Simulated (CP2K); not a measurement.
# PM6 run of GeHF3 (SMILES [F][GeH]([F])[F])

What is the vertical electron affinity of GeHF3 at PM6? 

Program for the calculation: CP2K 2026.2.

1 further run of the same task is left out (set aside as unsound or not needed).

**1. The molecule**

The species is GeHF3 (5 atoms), meant as a singlet with charge 0. As SMILES, `[F][GeH]([F])[F]`. Geometry: relaxed at PBE0-D4/def2-TZVP.

Bond lengths: F1–Ge2 1.707 Å, Ge2–F3 1.707 Å, Ge2–F4 1.707 Å, Ge2–H5 1.516 Å. Angles: F1–Ge2–F3 106.4°, F1–Ge2–F4 106.4°, F3–Ge2–F4 106.4°, F1–Ge2–H5 112.4°, F3–Ge2–H5 112.4°, F4–Ge2–H5 112.4°.

**2. A single-point energy at PM6**

molecule.inp

```
&GLOBAL
   PROJECT molecule
   RUN_TYPE ENERGY
   PRINT_LEVEL MEDIUM
&END GLOBAL

&FORCE_EVAL
   METHOD QUICKSTEP
   &DFT
      &QS
         METHOD PM6
         EPS_DEFAULT 1.0E-10
         &SE
            &COULOMB
               CUTOFF [angstrom] 50
               RC_RANGE [angstrom] 0
            &END COULOMB
            &EXCHANGE
               CUTOFF [angstrom] 50
               RC_RANGE [angstrom] 0
            &END EXCHANGE
         &END SE
      &END QS
      &POISSON
         PERIODIC NONE
         POISSON_SOLVER ANALYTIC
      &END POISSON
      &SCF
         SCF_GUESS ATOMIC
         EPS_SCF 1.0E-06
         MAX_SCF 100
         &DIAGONALIZATION
            ALGORITHM STANDARD
         &END DIAGONALIZATION
         &MIXING
            METHOD DIRECT_P_MIXING
            ALPHA 0.4
         &END MIXING
      &END SCF
      &PRINT
         &MOMENTS
            PERIODIC F
            REFERENCE COM
            MAX_MOMENT 1
         &END MOMENTS
         &MO ON
            ENERGIES T
            OCCUPATION_NUMBERS T
            NDIGITS 6
            &EACH
               QS_SCF 0
            &END EACH
            ADD_LAST NUMERIC
         &END MO
         &HIRSHFELD OFF
         &END HIRSHFELD
      &END PRINT
   &END DFT
   &SUBSYS
      &CELL
         ABC 10.3 10.5 10.7
         PERIODIC NONE
      &END CELL
      &COORD
         F      4.461650     4.230050     6.693500
         Ge     4.807050     4.955450     5.187200
         F      4.038350     6.479850     5.199200
         F      4.003350     4.020150     4.006500
         H      6.296650     5.061450     4.924800
      &END COORD
   &END SUBSYS
&END FORCE_EVAL
```

Started as:

```sh
$ OMP_NUM_THREADS=1 cp2k.psmp molecule.inp > molecule.out
```

Output:

```text
CP2K| version string:                                       CP2K version 2026.2
[...]
 GLOBAL| Method name                                                        CP2K
[...]
 GLOBAL| Run type                                                         ENERGY
[...]
                             - Atoms:                                          5
[...]
                             - Spherical basis functions:                     17
[...]
 Number of electrons:                                                         26
[...]
     1 P_Mix/Diag. 0.40E+00    0.0     0.80773406       -52.5351334665 -5.25E+01
[...]
    17 DIIS/Diag.  0.18E-06    0.0     0.00000026       -55.4924903803 -4.87E-12
  *** SCF run converged in    17 steps ***
  Core-core repulsion energy [eV]:                           1386.38423679598986
  Core Hamiltonian energy [eV]:                             -2580.80268210289842
  Two-electron integral energy [eV]:                         -631.21802317709557
  Electronic energy [eV]:                                   -2896.41169369144654
  Total energy [eV]:                                        -1510.02745689545645
  Atomic reference energy [eV]:                              1500.99019599454391
  Heat of formation [kcal/mol]:                              -208.40420378667113
[...]
 SE_DIPOLE| Moment [Debye]         -3.61888619      -0.25699269       0.63674687
 SE_DIPOLE| Derivative [a.u.]       0.00000000       0.00000000       0.00000000
 ENERGY| Total FORCE_EVAL ( QS ) energy [hartree]            -55.492490380331439
[...]
```

It took 0.28 s on 1 thread of Arm Neoverse V1, shared host.

**3. The doublet anion at the same level**

calc.inp

```
&FORCE_EVAL
 METHOD QS
 &DFT
  CHARGE -1
  MULTIPLICITY 2
  SPIN_POLARIZED T
  &QS
   METHOD PM6
   EPS_DEFAULT 1.0E-10
   &SE
    &COULOMB
     CUTOFF [angstrom] 50
     RC_RANGE [angstrom] 0
    &END
    &EXCHANGE
     CUTOFF [angstrom] 50
     RC_RANGE [angstrom] 0
    &END
   &END
  &END
  # no periodic images
  &POISSON
   PERIODIC NONE
   POISSON_SOLVER ANALYTIC
  &END
  &SCF
   SCF_GUESS ATOMIC
   EPS_SCF 1.0E-06
   MAX_SCF 100
   &DIAGONALIZATION
    ALGORITHM STANDARD
   &END
   &MIXING
    METHOD DIRECT_P_MIXING
    ALPHA 0.4
   &END
  &END
  # extra output
  &PRINT
   &MOMENTS
    PERIODIC F
    REFERENCE COM
    MAX_MOMENT 1
   &END
   &MO ON
    ENERGIES T
    OCCUPATION_NUMBERS T
    NDIGITS 6
    &EACH
     QS_SCF 0
    &END
    ADD_LAST NUMERIC
   &END
   &HIRSHFELD OFF
   &END
  &END
 &END
 # structure
 &SUBSYS
  # box in angstrom
  &CELL
   ABC [angstrom] 10.3 10.5 10.7
   PERIODIC NONE
  &END
  &COORD
   F      4.461650     4.230050     6.693500
   Ge     4.807050     4.955450     5.187200
   F      4.038350     6.479850     5.199200
   F      4.003350     4.020150     4.006500
   H      6.296650     5.061450     4.924800
  &END
 &END
&END

&GLOBAL
 PROJECT calc
 RUN_TYPE ENERGY
 PRINT_LEVEL MEDIUM
&END
```

Started as:

```sh
$ OMP_NUM_THREADS=1 cp2k.psmp -i calc.inp > calc.out 2>&1
```

Output:

```text
CP2K| version string:                                       CP2K version 2026.2
[...]
 GLOBAL| Method name                                                        CP2K
[...]
 GLOBAL| Run type                                                         ENERGY
[...]
                             - Atoms:                                          5
[...]
                             - Spherical basis functions:                     17
[...]
 Number of electrons:                                                         14
[...]
     1 P_Mix/Diag. 0.40E+00    0.0     0.42348253       -53.0531056312 -5.31E+01
[...]
    19 DIIS/Diag.  0.87E-07    0.0     0.00000031       -55.5031894441 -6.34E-12
  *** SCF run converged in    19 steps ***
  Core-core repulsion energy [eV]:                           1386.38423679598986
  Core Hamiltonian energy [eV]:                             -2630.92207187315034
  Two-electron integral energy [eV]:                         -531.56151629846772
  Electronic energy [eV]:                                   -2896.70283002238421
  Total energy [eV]:                                        -1510.31859322639411
  Atomic reference energy [eV]:                              1500.99019599454391
  Heat of formation [kcal/mol]:                              -215.11796760379454
[...]
 SE_DIPOLE| Moment [Debye]         -3.37234831      -0.23957752       0.59333468
 SE_DIPOLE| Derivative [a.u.]       0.00000000       0.00000000       0.00000000
 ENERGY| Total FORCE_EVAL ( QS ) energy [hartree]            -55.503189444093593
[...]
```

It took 0.3 s on 1 thread of Arm Neoverse V1, shared host.

**4. Results**

Level: PM6.

| quantity | value |
| --- | --- |
| singlet GeHF3: total energy | -55.49249 Eh |
| singlet GeHF3: dipole moment | 3.68 D |
| singlet GeHF3: HOMO energy | -12.94 eV |
| singlet GeHF3: heat of formation | -208.4 kcal/mol |
| doublet anion: total energy | -55.50319 Eh |
| doublet anion: HOMO energy (highest over α and β) | -0.37 eV |
| doublet anion: heat of formation | -215.1 kcal/mol |
| vertical electron affinity (to the doublet anion) | 0.291 eV |

**Reading.** At fixed nuclei the extra electron is bound by 0.29 eV (28.1 kJ/mol). A minimal valence basis can't be trusted even for the sign of an electron affinity.
